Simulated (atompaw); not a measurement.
# Pseudopotential generation for copper: PAW (atompaw), PBE

Task: generate the file, and judge it by its logarithmic derivatives, its ghosts and its cutoff.

The numbers are computed with atompaw 4.2.0.5 (PBE, scalar-relativistic, spin-unpolarised reference atom).

## (1) Settings

Typed settings, in words:

| Property | Result |
| --- | --- |
| element | copper (Cu, Z = 29) |
| type | PAW |
| frozen core | [Ne] |
| valence charge | 19 |
| reference configuration | 3s2 3p6 3d10 4s1 4p0 |
| partial waves | 3s (bound): rc 0.80 bohr; 4s (bound): rc 1.10 bohr; 3p (bound): rc 1.15 bohr; 4p (bound, empty): rc 1.25 bohr; 3d (bound): rc 1.25 bohr; 3d channel at 2.6 Ry: rc 0.80 bohr |
| local potential | bessel scheme, radius 1.20 bohr |
| core correction | smooth core density matched at 0.80 bohr |
| augmentation charge | gaussian compensation charge, radius 1.15 bohr; PAW radius 1.25 bohr; waves and projectors: custom rrkj gramschmidtortho |

The outer shells as boxes (Hund's rule for the drawing; the calculation is spin-unpolarised):

```
[Ne] core
3s [↑↓]
3p [↑↓][↑↓][↑↓]
3d [↑↓][↑↓][↑↓][↑↓][↑↓]
4s [↑ ]
4p [  ][  ][  ]
```

An earlier all-electron run gives the scale for the radii.

All-electron outer shells of the reference configuration (PBE, scalar-relativistic, ld1.x):

```
shell  level (eV)  outermost node (bohr)  outermost maximum (bohr)
   2s    -1062.47                   0.07                      0.20
   2p     -916.98                      –                      0.16
   3s     -114.70                   0.29                      0.61
   3p      -72.14                   0.26                      0.62
   3d       -5.04                      –                      0.60
   4s       -4.61                   0.89                      2.27
   4p       -0.70                   0.97                      3.65
```

## (2) Generation

Contents of Cu.input:

```
Cu 29
GGA-PBE scalarrelativistic loggrid 1500 logderivrange -10 5 376
4 4 3 0 0 0
4 0 1
4 1 0
0 0 0
c
c
v
v
c
v
v
v
2
1.25 1.15 1.20 0.80
n
n
y
2.6
n
custom rrkj gramschmidtortho gaussian
bessel
0.80
1.10
1.15
1.25
1.25
0.80
PWSCFOUT
UPFDX 0.0125d0 UPFXMIN -7.d0 UPFZMESH 29.d0
END
```

Started as:

```
$ atompaw < Cu.input > Cu.log
```

What the program wrote to the file Cu (summary file):

```text
 Completed calculations for Cu (AE)

 Exchange-correlation type: GGA, Perdew-Burke-Ernzerhof

 Radial integration grid is logarithmic 
 r0 =   2.8831811E-04 h =   8.3612251E-03   n =      1500 rmax =   8.0000000E+01

 Scalar relativistic calculation

 AEatom converged in  38 iterations
   nz     =  29.00
   delta  =       7.356348099159E-17

 All Electron Orbital energies:         
  n  l      occupancy      energy
  1  0      2.0000000E+00 -6.5054903E+02
  2  0      2.0000000E+00 -7.8090464E+01
  3  0      2.0000000E+00 -8.4306053E+00
  4  0      1.0000000E+00 -3.3883346E-01
  2  1      6.0000000E+00 -6.7396579E+01
  3  1      6.0000000E+00 -5.3024977E+00
  4  1      0.0000000E+00 -5.1232740E-02
  3  2      1.0000000E+01 -3.7034877E-01

 Total energy
   Total                    :    -3309.69835494030622

 ---
 Completed calculations for Cu (SC)

 Exchange-correlation type: GGA, Perdew-Burke-Ernzerhof

 Radial integration grid is logarithmic 
 r0 =   2.8831811E-04 h =   8.3612251E-03   n =      1500 rmax =   8.0000000E+01

 Scalar relativistic calculation

 SCatom converged in   1 iterations
   nz     =  29.00
   delta  =       6.677474238336E-17

 Valence Electron Orbital energies:         
  n  l      occupancy      energy
   3  0      2.0000000E+00 -8.4306053E+00
   4  0      1.0000000E+00 -3.3883346E-01
   3  1      6.0000000E+00 -5.3024977E+00
   4  1      0.0000000E+00 -5.1232740E-02
   3  2      1.0000000E+01 -3.7034877E-01

 Total energy
   Total                    :    -3309.69835494210110
   Valence                  :     -486.61144221567326

 PAW parameters: 
       lmax =            2
         rc =    1.2539160165281618     
        irc =         1003
   rc_shape =    1.1533135702163577     
    rc_vloc =    1.2025634968637653     
    rc_core =   0.80492861650234426     
   Vloc: truncated form - Vps(r)=A.sin(qr)/r for r<rc
   Projector type: RRKJ pseudization + Gram-Schmidt ortho.
   Gaussian compensation charge shape with gausstol =   1.0000E-04

 Number of basis functions     6
 No.   n  nodes  l      Energy         Cp coeff         Occ
  1    3    2    0   -0.8430605E+01  0.1000000E+01  0.2000000E+01
  2    4    3    0   -0.3388335E+00  0.4128256E+00  0.1000000E+01
  3    3    1    1   -0.5302498E+01  0.1000000E+01  0.6000000E+01
  4    4    2    1   -0.5123274E-01  0.3824125E+00  0.0000000E+00
  5    3    0    2   -0.3703488E+00  0.1000000E+01  0.1000000E+02
  6  999    1    2    0.2600000E+01  0.4367793E+00  0.0000000E+00

 Eigenvalues of overlap operator (in the basis of projectors):
    1        1.33802995E-01
    2        1.53789000E-01
    3        3.73583686E-01
    4        7.01493019E+00
    5        2.32440149E+01
    6        7.05891008E+01

 Orbital leakage outside PAW augmentation regions
   orb  is_core?  %out_of_sphere
   1 0    T           0.00
   2 0    T           0.00
   3 0    F           4.02
   4 0    F          96.41
   2 1    T           0.00
   3 1    F           6.85
   4 1    F          99.23
   3 2    F          27.12

 Summary of PAW energies
   Total valence energy     :   -486.60645820055925
   Smooth energy            :    323.75639478186736
   One center               :   -810.36285298242660
   Smooth kinetic           :    114.24920439290922
   Vloc energy              :     90.26461477680424
   Smooth exch-corr         :    -25.65859721304171
   One-center xc            :   -109.40863694735887
```

It took 7 s on 1 thread of AMD EPYC 7R43, shared host.

Partial waves on a coarse radial grid (AE all-electron, PS pseudo):

```csv
r (bohr),3s AE,3s PS
0.048,0.2528,0.2271
0.096,-0.3565,0.4474
0.144,-0.6846,0.6547
0.192,-0.6444,0.8432
0.240,-0.3704,1.0086
0.288,0.0003,1.1473
0.337,0.3818,1.2595
0.385,0.7067,1.3399
0.433,0.9618,1.3919
0.481,1.1430,1.4174
0.529,1.2564,1.4190
0.577,1.3124,1.4001
0.625,1.3228,1.3641
0.673,1.2986,1.3142
0.721,1.2497,1.2536
0.769,1.1841,1.1844
0.817,1.1083,1.1083
0.865,1.0270,1.0270
0.913,0.9441,0.9441
0.962,0.8605,0.8605
1.010,0.7813,0.7813
1.058,0.7061,0.7061
1.106,0.6356,0.6356
1.154,0.5702,0.5702
1.202,0.5101,0.5101
1.250,0.4551,0.4551
```

## (3) Scattering by logarithmic derivatives

Taken from the files of the generation run. The phase is arctan(r·u′/u) with u = r·R, unwrapped, with energies in Ry. A pole is an energy at which the radial function vanishes at the test radius. The pseudo phase is shifted by a multiple of π to meet the all-electron one at the reference energy. Levels narrower than the energy grid can be missing from the poles. The last column is the largest difference on the grid between −1 and +1 Ry.

```tsv
channel	radius (bohr)	reference (Ry)	poles AE	poles PS	window around the reference with phases within 0.05 rad (Ry)	largest difference near zero (rad)
s	1.25	-0.34	-7.29	-7.29	the whole range	0.000
p	1.25	-0.05	-3.88	-3.88	the whole range	0.000
d	1.25	-0.37	1.58	1.58	the whole range	0.000
```

Phases (rad) along the scan:

```csv
E (Ry),d AE,d PS,s AE,s PS
-10.00,1.319,1.320,0.816,0.817
-9.52,1.313,1.313,0.367,0.367
-9.04,1.306,1.306,-0.556,-0.556
-8.56,1.298,1.298,-1.164,-1.164
-8.08,1.289,1.290,-1.405,-1.405
-7.60,1.280,1.280,-1.523,-1.523
-7.12,1.269,1.269,-1.592,-1.592
-6.64,1.256,1.257,-1.639,-1.639
-6.16,1.242,1.243,-1.674,-1.674
-5.68,1.226,1.227,-1.702,-1.702
-5.20,1.207,1.208,-1.725,-1.725
-4.72,1.184,1.185,-1.746,-1.745
-4.24,1.156,1.156,-1.764,-1.764
-3.76,1.119,1.120,-1.782,-1.782
-3.28,1.071,1.072,-1.799,-1.799
-2.80,1.004,1.005,-1.817,-1.817
-2.32,0.903,0.904,-1.834,-1.834
-1.84,0.736,0.736,-1.852,-1.852
-1.36,0.426,0.426,-1.871,-1.871
-0.88,-0.135,-0.135,-1.892,-1.892
-0.40,-0.767,-0.767,-1.915,-1.915
0.08,-1.154,-1.154,-1.939,-1.939
0.56,-1.360,-1.360,-1.967,-1.967
1.04,-1.481,-1.481,-1.998,-1.998
1.52,-1.562,-1.562,-2.034,-2.034
2.00,-1.622,-1.622,-2.076,-2.076
2.48,-1.669,-1.669,-2.125,-2.125
2.96,-1.708,-1.708,-2.185,-2.184
3.44,-1.744,-1.744,-2.258,-2.257
3.92,-1.777,-1.777,-2.348,-2.346
4.40,-1.810,-1.809,-2.460,-2.458
4.88,-1.843,-1.842,-2.602,-2.598
```

## (4) Cutoff and ghost test in a Bessel basis

A separate test, outside the generator: the pseudo-atom's Hamiltonian at the reference potential is diagonalised in spherical Bessel functions j_l(qr) that vanish at 20 bohr, with q² up to the cutoff.

All-electron valence levels (Ry): 3s -8.4306, 4s -0.3388, 3p -5.3025, 4p -0.0512, 3d -0.3703. The lowest levels of each channel (Ry) by cutoff; the last column sums, over occupied levels, occupation times the distance from the level at 400 Ry. A positive value at high cutoff is not a bound level.

```csv
cutoff (Ry),s #1,s #2,p #1,p #2,d #1,f #1,Σ f·Δε (mRy)
8,-6.7578,-0.2112,-2.4967,-0.0075,0.0627,0.1119,24639.1
15,-7.8982,-0.2737,-4.3398,-0.0254,0.0623,0.1119,11232.9
21,-8.2476,-0.3013,-4.8526,-0.0316,0.0605,0.1119,7412.5
35,-8.3958,-0.3226,-5.2377,-0.0391,-0.2053,0.1119,2125.6
50,-8.4221,-0.3341,-5.2929,-0.0435,-0.3524,0.1119,259.5
60,-8.4261,-0.3371,-5.3002,-0.0467,-0.3666,0.1119,63.3
90,-8.4298,-0.3388,-5.3017,-0.0510,-0.3699,0.1119,11.4
100,-8.4301,-0.3388,-5.3022,-0.0510,-0.3701,0.1119,6.2
120,-8.4304,-0.3388,-5.3023,-0.0511,-0.3703,0.1119,2.4
160,-8.4305,-0.3388,-5.3024,-0.0511,-0.3704,0.1119,1.3
180,-8.4306,-0.3388,-5.3024,-0.0511,-0.3704,0.1119,0.7
230,-8.4307,-0.3388,-5.3025,-0.0511,-0.3704,0.1119,0.3
400,-8.4307,-0.3388,-5.3025,-0.0511,-0.3704,0.1119,0.0
```

The sum stays within 10 mRy from 100 Ry and within 1 mRy from 180 Ry. The sum leaves out empty levels, which can need more. Ghost test: no level below the all-electron spectrum of its channel (s, p, d, f tested).

## (5) What came out

| quantity | value |
| --- | --- |
| cutoffs for 10 and 1 mRy, occupied levels | 100 Ry and 180 Ry |
| bound ghosts | none found |
| largest phase difference near zero energy, channels read | 0.000 rad |
| lowest eigenvalue of the overlap (Bessel basis) | 0.099 (s) |
| share of valence orbitals outside the PAW sphere | 3s 4 %, 4s 96 %, 3p 7 %, 4p 99 %, 3d 27 % |
| UPF file | written |

**Reading.** The potential is hard: the looser tolerance needs 100 Ry. The Bessel-basis test finds no level below the valence levels. Near zero energy the phases of the channels with partial waves agree within 0.001 rad.
